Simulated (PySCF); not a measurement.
# C₅H₈GeO: runs on many settings, part 2 of 2

PySCF 2.14.0. Atoms count from 0. Earlier steps stand in the parts before.

**4. Spin-spin couplings: OPBE/aug-cc-pVDZ**

What the job is given:

```
{"job": {"kind": "j", "xc": "OPBE", "basis": "aug-cc-pVDZ", "scf": {"level_shift": 0.2}}, "charge": 0, "multiplicity": 1}
C      3.179000     0.652356    -0.511054
C      1.945280     0.016642    -0.105640
C      0.924410    -0.519468     0.250162
Ge    -0.710041    -1.343496     0.740103
C     -2.204936    -0.615229    -0.395100
C     -2.284754     0.876696    -0.491133
O     -2.965541    -1.364138    -0.949309
H      3.558049     0.181575    -1.417625
H      3.924595     0.552633     0.277236
H      3.009112     1.711121    -0.706180
H     -0.601138    -2.828514     0.571328
H     -0.925310    -1.038906     2.200492
H     -2.416754     1.282852     0.511890
H     -3.102433     1.195881    -1.134340
H     -1.333952     1.247985    -0.874053
```

Level: OPBE/aug-cc-pVDZ indirect spin-spin coupling, non-relativistic, gas phase.

Output:

```text
final grid: 123264 points
cycle   1  E = -2347.8011121009  dE =  1.645e-01  |g| = 8.684e-01  |ddm| = 1.030e+01
cycle   2  E = -2347.4830089541  dE =  3.181e-01  |g| = 1.589e+00  |ddm| = 4.334e+00
cycle   3  E = -2347.9285243903  dE = -4.455e-01  |g| = 4.282e-01  |ddm| = 1.687e+00
cycle   4  E = -2347.9698097086  dE = -4.129e-02  |g| = 1.177e-01  |ddm| = 8.809e-01
cycle   5  E = -2347.9731973167  dE = -3.388e-03  |g| = 3.025e-02  |ddm| = 2.433e-01
cycle   6  E = -2347.9734230291  dE = -2.257e-04  |g| = 1.782e-02  |ddm| = 9.964e-02
cycle   7  E = -2347.9734757962  dE = -5.277e-05  |g| = 7.610e-03  |ddm| = 4.038e-02
cycle   8  E = -2347.9734869448  dE = -1.115e-05  |g| = 2.454e-03  |ddm| = 1.567e-02
cycle   9  E = -2347.9734883308  dE = -1.386e-06  |g| = 6.001e-04  |ddm| = 5.673e-03
cycle  10  E = -2347.9734884440  dE = -1.132e-07  |g| = 1.614e-04  |ddm| = 2.386e-03
cycle  11  E = -2347.9734884565  dE = -1.252e-08  |g| = 5.732e-05  |ddm| = 1.093e-03
cycle  12  E = -2347.9734884587  dE = -2.246e-09  |g| = 2.432e-05  |ddm| = 4.162e-04
cycle  13  E = -2347.9734884592  dE = -4.484e-10  |g| = 1.800e-05  |ddm| = 1.819e-04
level shift removed, Fock matrix diagonalised once more
converged SCF energy = -2347.9734884592

Indirect spin-spin couplings (Hz)
  i      j    bonds     total        FC       PSO       DSO        SD
  0 C    1 C    1    113.253   114.593    -1.534     0.195         -
  0 C    2 C    2     -7.509    -7.158    -0.248    -0.103         -
  0 C    4 C    4     -0.496    -0.482     0.011    -0.024         -
  0 C    7 H    1    137.221   135.634     0.971     0.616         -
  0 C    8 H    1    138.355   136.772     0.968     0.616         -
  0 C    9 H    1    136.241   134.645     0.977     0.619         -
  0 C   10 H    4     -0.838    -0.682     0.086    -0.242         -
  0 C   11 H    4     -1.013    -0.871     0.087    -0.229         -
  1 C    2 C    1    109.130   106.081     2.830     0.219         -
  1 C    4 C    3      1.895     1.850     0.077    -0.032         -
  1 C    5 C    4      0.294     0.300     0.001    -0.006         -
  1 C    6 O    4     -0.409    -0.304    -0.141     0.036         -
  1 C    7 H    2    -10.684   -10.528    -0.015    -0.141         -
  1 C    8 H    2    -10.895   -10.743    -0.008    -0.144         -
  1 C    9 H    2    -10.627   -10.475    -0.009    -0.143         -
  1 C   10 H    3      3.256     3.443     0.232    -0.420         -
  1 C   11 H    3      3.467     3.615     0.242    -0.390         -
  2 C    4 C    2     -1.027    -0.886    -0.124    -0.017         -
  2 C    5 C    3     -0.805    -0.821    -0.008     0.024         -
  2 C    6 O    3     -1.044    -1.158     0.062     0.052         -
  2 C    7 H    3      5.730     5.535     0.485    -0.290         -
  2 C    8 H    3      5.444     5.257     0.470    -0.283         -
  2 C    9 H    3      5.657     5.460     0.487    -0.289         -
  2 C   10 H    2     -1.665    -1.066    -0.037    -0.561         -
  2 C   11 H    2     -5.430    -4.932    -0.051    -0.447         -
  2 C   13 H    4     -0.410    -0.354     0.143    -0.198         -
  2 C   14 H    4      0.889     0.650    -0.210     0.450         -
  4 C    5 C    1     78.519    80.222    -2.015     0.312         -
  4 C    6 O    1     22.623     4.563    18.180    -0.120         -
  4 C    8 H    5      1.209     1.303     0.066    -0.160         -
  4 C    9 H    5      0.964     0.992     0.007    -0.035         -
  4 C   10 H    2      2.420     3.010    -0.098    -0.491         -
  4 C   11 H    2      1.886     2.431    -0.087    -0.458         -
  4 C   12 H    2     -5.445    -5.462    -0.228     0.244         -
  4 C   13 H    2     -6.786    -6.549    -0.295     0.058         -
  4 C   14 H    2     -5.696    -5.711    -0.251     0.266         -
  5 C    6 O    2      0.277    -1.784     2.030     0.030         -
  5 C   10 H    3      2.916     3.486     0.154    -0.725         -
  5 C   11 H    3     -0.791    -0.659     0.037    -0.170         -
  5 C   12 H    1    135.492   133.655     0.998     0.838         -
  5 C   13 H    1    133.585   132.047     0.767     0.772         -
  5 C   14 H    1    136.703   134.943     0.910     0.850         -
  6 O   10 H    3     -0.003    -0.065     0.050     0.011         -
  6 O   11 H    3     -0.936    -1.302     0.049     0.316         -
  6 O   12 H    3     -2.287    -2.965     0.451     0.226         -
  6 O   13 H    3     -1.116    -1.834     0.712     0.006         -
  6 O   14 H    3     -2.314    -3.016     0.476     0.226         -
  7 H    8 H    2    -16.153   -15.682     2.362    -2.833         -
  7 H    9 H    2    -16.169   -15.702     2.360    -2.827         -
  7 H   10 H    5      1.407     1.706     0.238    -0.536         -
  7 H   11 H    5      1.703     2.360     0.493    -1.150         -
  7 H   12 H    7     -0.168     0.002     0.364    -0.533         -
  8 H    9 H    2    -16.144   -15.675     2.362    -2.830         -
  8 H   10 H    5     -0.216     0.213     0.324    -0.753         -
  8 H   11 H    5      1.623     1.872     0.235    -0.483         -
  8 H   12 H    7     -0.163    -0.019     0.286    -0.429         -
  8 H   13 H    7     -0.208    -0.005     0.461    -0.664         -
  9 H   10 H    5      1.210     1.908     0.490    -1.189         -
  9 H   14 H    7      0.298     0.019    -0.542     0.821         -
 10 H   11 H    2     -3.225     0.679     0.547    -4.451         -
 10 H   12 H    4     -1.993     0.341     0.588    -2.922         -
 10 H   13 H    4      1.227     2.524     0.801    -2.098         -
 10 H   14 H    4     -2.185    -0.027     0.509    -2.667         -
 11 H   12 H    4      1.399     0.825    -0.449     1.023         -
 11 H   13 H    4     -1.122    -0.449     0.754    -1.428         -
 11 H   14 H    4     -0.818     0.074     0.307    -1.198         -
 12 H   13 H    2    -13.230   -13.055     2.241    -2.415         -
 12 H   14 H    2    -17.848   -17.982     2.094    -1.961         -
 13 H   14 H    2    -13.001   -12.824     2.211    -2.388         -
```

Run time: 49 s. Hardware: 1 thread of Arm Neoverse V2, shared host; peak memory 0.85 GiB.

This basis has no tight s functions, so the Fermi-contact terms are rough.

Couplings of 1 Hz or more, nine at most for each number of bonds, with means over like pairs (isotopes 13C, 1H, 17O):

```
   pair  bonds  J (Hz)  Fermi contact (Hz)  dihedral (°)
  C0–H7      1   137.3               135.7             –
 C5–H12      1   135.3               133.5             –
  C0–C1      1   113.3               114.6             –
  C1–C2      1   109.1               106.1             –
  C4–C5      1    78.5                80.2             –
  C4–O6      1    22.6                 4.6             –
  H7–H8      2   -16.2               -15.7             –
H12–H13      2   -14.7               -14.6             –
  C1–H7      2   -10.7               -10.6             –
  C0–C2      2    -7.5                -7.2             –
 C4–H12      2    -6.0                -5.9             –
 C2–H10      2    -3.5                -3.0             –
H10–H11      2    -3.2                 0.7             –
 C4–H10      2     2.2                 2.7             –
  C2–C4      2    -1.0                -0.9             –
  C2–H7      3     5.6                 5.4             –
 C1–H10      3     3.4                 3.5             –
 O6–H12      3    -1.9                -2.6             –
  C1–C4      3     1.9                 1.9             –
 C5–H10      3     1.1                 1.4             –
  C2–O6      3    -1.0                -1.2           130
```

The spin-dipole term was not solved, so all couplings lack that part.

The response was solved for the nuclei of C, H alone, so couplings that need other nuclei can be missing.

Quadrupole couplings from the field gradients of the same density:

```
atom  isotope  eQq/h (MHz)     η
 Ge3     73Ge        -24.4  0.62
  O6      17O         10.4  0.44
```

Shifts (PBE0/pcSseg-1, unscaled) and these couplings together give the proton spectrum at 300 MHz below.

1H NMR δ 4.30 (q, J = 1.0 Hz, 2H), 2.65 (s, 3H), 2.11 (t, J = 1.0 Hz, 3H). The letters are first-order; like nuclei with unlike couplings give more lines.

**5. Shielding tensors: PBE0/pcSseg-1**

Same as in step 4 but for these lines:

```diff
@@ -1,2 +1,2 @@
-{"job": {"kind": "j", "xc": "OPBE", "basis": "aug-cc-pVDZ", "scf": {"level_shift": 0.2}}, "charge": 0, "multiplicity": 1}
+{"job": {"kind": "nmr", "xc": "PBE0", "basis": "pcSseg-1", "pop": false}, "charge": 0, "multiplicity": 1}
 C      3.179000     0.652356    -0.511054
```

Level: GIAO PBE0/pcSseg-1 NMR shielding, non-relativistic, gas phase.

Output:

```text
coarse grid: 58272 points
cycle   1  E = -2346.4864578859  dE =  1.869e-01  |g| = 1.177e+00  |ddm| = 4.058e+00
cycle   2  E = -2345.9919434773  dE =  4.945e-01  |g| = 1.950e+00  |ddm| = 2.353e+00
cycle   3  E = -2346.6328181581  dE = -6.409e-01  |g| = 4.419e-01  |ddm| = 1.869e+00
cycle   4  E = -2346.6676573450  dE = -3.484e-02  |g| = 1.021e-01  |ddm| = 3.539e-01
cycle   5  E = -2346.6686842828  dE = -1.027e-03  |g| = 5.429e-02  |ddm| = 1.055e-01
cycle   6  E = -2346.6693490651  dE = -6.648e-04  |g| = 1.581e-02  |ddm| = 4.370e-02
cycle   7  E = -2346.6694068836  dE = -5.782e-05  |g| = 3.164e-03  |ddm| = 1.539e-02
cycle   8  E = -2346.6694088543  dE = -1.971e-06  |g| = 8.849e-04  |ddm| = 2.811e-03
final grid: 123264 points
cycle   9  E = -2346.6694590212  dE =  2.875e-07  |g| = 1.576e-03  |ddm| = 3.314e-03
cycle  10  E = -2346.6694576125  dE =  1.409e-06  |g| = 3.175e-03  |ddm| = 3.383e-03
cycle  11  E = -2346.6694595102  dE = -1.898e-06  |g| = 2.287e-04  |ddm| = 2.198e-03
cycle  12  E = -2346.6694595236  dE = -1.345e-08  |g| = 2.743e-05  |ddm| = 2.340e-04
cycle  13  E = -2346.6694595238  dE = -1.237e-10  |g| = 1.285e-05  |ddm| = 2.295e-05
converged SCF energy = -2346.6694595238

GIAO shielding tensors (ppm)
atom      isotropic    diamagn.    paramagn.     s11        s22        s33       span
  0 C      180.852     251.737     -70.884    172.341    172.530    197.686     25.346
  1 C       72.169     272.198    -200.029    -26.155    -22.972    265.632    291.788
  2 C      106.610     270.179    -163.570     18.704     27.810    273.315    254.612
  3 Ge    1580.562    2755.747   -1175.185   1479.050   1609.049   1653.588    174.538
  4 C      -46.226     253.656    -299.881   -118.061   -108.318     87.702    205.763
  5 C      146.773     251.892    -105.119    115.349    134.502    190.467     75.118
  6 O     -484.163     397.881    -882.044  -1274.441   -483.672    305.624   1580.065
  7 H       29.622      27.851       1.771     24.563     27.889     36.414     11.850
  8 H       29.579      26.712       2.867     24.529     27.792     36.415     11.886
  9 H       29.627      30.321      -0.694     24.526     28.146     36.208     11.682
 10 H       27.688      28.821      -1.132     20.973     22.900     39.192     18.220
 11 H       27.147      29.038      -1.891     21.338     22.354     37.750     16.412
 12 H       29.165      30.185      -1.020     26.135     29.493     31.866      5.730
 13 H       29.512      28.404       1.108     26.702     26.984     34.850      8.147
 14 H       28.521      32.777      -4.257     24.478     29.882     31.202      6.724
```

Run time: 18 s. Hardware: 1 thread of Arm Neoverse V2, shared host; peak memory 0.88 GiB.

Key values: δ C4 233.2, C1 114.8, C2 80.3, C5 40.2, H10 4.30, H12 2.65 ppm (means over like atoms).

**6. NMR shieldings: BP86/pcSseg-1**

Same as in step 5 but for these lines:

```diff
@@ -1,2 +1,2 @@
-{"job": {"kind": "nmr", "xc": "PBE0", "basis": "pcSseg-1", "pop": false}, "charge": 0, "multiplicity": 1}
+{"job": {"kind": "nmr", "xc": "BP86", "basis": "pcSseg-1", "pop": true}, "charge": 0, "multiplicity": 1}
 C      3.179000     0.652356    -0.511054
```

Method: GIAO BP86/pcSseg-1 NMR shielding, non-relativistic, gas phase.

Output:

```text
coarse grid: 58272 points
cycle   1  E = -2347.2716603133  dE =  1.268e-01  |g| = 1.445e+00  |ddm| = 4.129e+00
cycle   2  E = -2345.5930944573  dE =  1.679e+00  |g| = 3.068e+00  |ddm| = 4.139e+00
cycle   3  E = -2347.3500859497  dE = -1.757e+00  |g| = 9.587e-01  |ddm| = 3.887e+00
cycle   4  E = -2347.5275063719  dE = -1.774e-01  |g| = 1.888e-01  |ddm| = 7.852e-01
cycle   5  E = -2347.5208936691  dE =  6.613e-03  |g| = 2.409e-01  |ddm| = 3.633e-01
cycle   6  E = -2347.5343893916  dE = -1.350e-02  |g| = 6.936e-02  |ddm| = 1.999e-01
cycle   7  E = -2347.5356803077  dE = -1.291e-03  |g| = 1.563e-02  |ddm| = 8.511e-02
cycle   8  E = -2347.5357349650  dE = -5.466e-05  |g| = 4.666e-03  |ddm| = 1.487e-02
cycle   9  E = -2347.5357405274  dE = -5.562e-06  |g| = 1.127e-03  |ddm| = 7.288e-03
final grid: 123264 points
cycle  10  E = -2347.5357706172  dE =  1.098e-06  |g| = 2.508e-03  |ddm| = 3.991e-03
cycle  11  E = -2347.5357618111  dE =  8.806e-06  |g| = 6.961e-03  |ddm| = 6.457e-03
cycle  12  E = -2347.5357718006  dE = -9.990e-06  |g| = 9.855e-04  |ddm| = 4.701e-03
cycle  13  E = -2347.5357719617  dE = -1.610e-07  |g| = 1.337e-04  |ddm| = 1.126e-03
cycle  14  E = -2347.5357719658  dE = -4.168e-09  |g| = 4.724e-05  |ddm| = 1.271e-04
cycle  15  E = -2347.5357719664  dE = -5.375e-10  |g| = 6.168e-06  |ddm| = 4.349e-05
converged SCF energy = -2347.5357719664

GIAO shielding tensors (ppm)
atom      isotropic    diamagn.    paramagn.     s11        s22        s33       span
  0 C      175.787     253.445     -77.658    166.629    166.743    193.989     27.360
  1 C       70.636     270.920    -200.283    -26.569    -21.605    260.084    286.653
  2 C      103.506     268.184    -164.678     14.989     26.318    269.211    254.223
  3 Ge    1527.406    2756.916   -1229.510   1423.988   1555.872   1602.357    178.369
  4 C      -49.013     253.304    -302.317   -118.629   -104.417     76.008    194.637
  5 C      141.495     252.341    -110.846    109.964    128.608    185.913     75.949
  6 O     -455.731     398.063    -853.794  -1189.931   -455.636    278.374   1468.306
  7 H       29.578      27.958       1.620     24.675     27.976     36.083     11.408
  8 H       29.534      26.641       2.893     24.631     27.883     36.090     11.459
  9 H       29.589      30.813      -1.224     24.643     28.231     35.894     11.251
 10 H       27.589      29.309      -1.720     20.951     22.866     38.948     17.998
 11 H       26.925      29.447      -2.521     21.211     22.164     37.401     16.189
 12 H       29.099      30.313      -1.214     26.283     29.348     31.665      5.382
 13 H       29.593      28.297       1.296     26.986     27.195     34.598      7.612
 14 H       28.426      33.190      -4.765     24.515     29.715     31.047      6.532
```

Wall time 31 s (1 thread of Arm Neoverse V2, shared host); peak memory 0.86 GiB.

This run: δ C4 231.3, C1 111.7, C2 78.8, C5 40.8, H10 4.45, H12 2.67 ppm (means over like atoms).

**7. Results**

What follows sums up all 2 parts.

```
                                                              quantity                              value
                                13C shifts against TMS (PBE0/pcSseg-1)  233.2, 114.8, 80.3, 40.2, 6.1 ppm
1H shifts against TMS (PBE0/pcSseg-1, means over atoms taken as alike)               4.30, 2.65, 2.11 ppm
                             73Ge shifts against GeMe4 (PBE0/pcSseg-1)                           -250 ppm
                                17O shifts against H2O (PBE0/pcSseg-1)                          820.2 ppm
                                       lowest singlet (PBE0/def2-SVPD)        3.65 eV (340 nm), f = 0.003
                              brightest single state of those computed        state 6, 6.24 eV, f = 0.089
                                                        lowest triplet                            2.99 eV
                      largest coupling of the table (OPBE/aug-cc-pVDZ)            1J(C,H) C0–H7, 137.3 Hz
```

**Reading.** Single values in the summary come from the first run of each kind that ended normally (PBE0/pcSseg-1; PBE0/def2-SVPD; OPBE/aug-cc-pVDZ), which need not be the best level. At PBE0/pcSseg-1: The widest tensor belongs to O6: span 1580 ppm, with a paramagnetic part of -882 ppm. The first singlet state (HOMO→LUMO 0.94) lies at 3.65 eV and is weak; of the 6 states computed, the strongest absorption comes from state 6 at 6.24 eV (the last computed, so partners may be missing). The lowest triplet lies 0.66 eV below the lowest singlet (triplets in Tamm-Dancoff, singlets in full TDDFT). Of the pairs tabulated at OPBE/aug-cc-pVDZ, C0–H7 (mean over like pairs) couples most strongly (137.3 Hz; Fermi contact 135.7 Hz). Couplings across rotatable bonds belong to this one conformer; where others are populated, the observed values are averages. Spin-orbit coupling is left out, which matters for shieldings and couplings at and beside the heavy atoms. Couplings from bases without tight functions are rough.
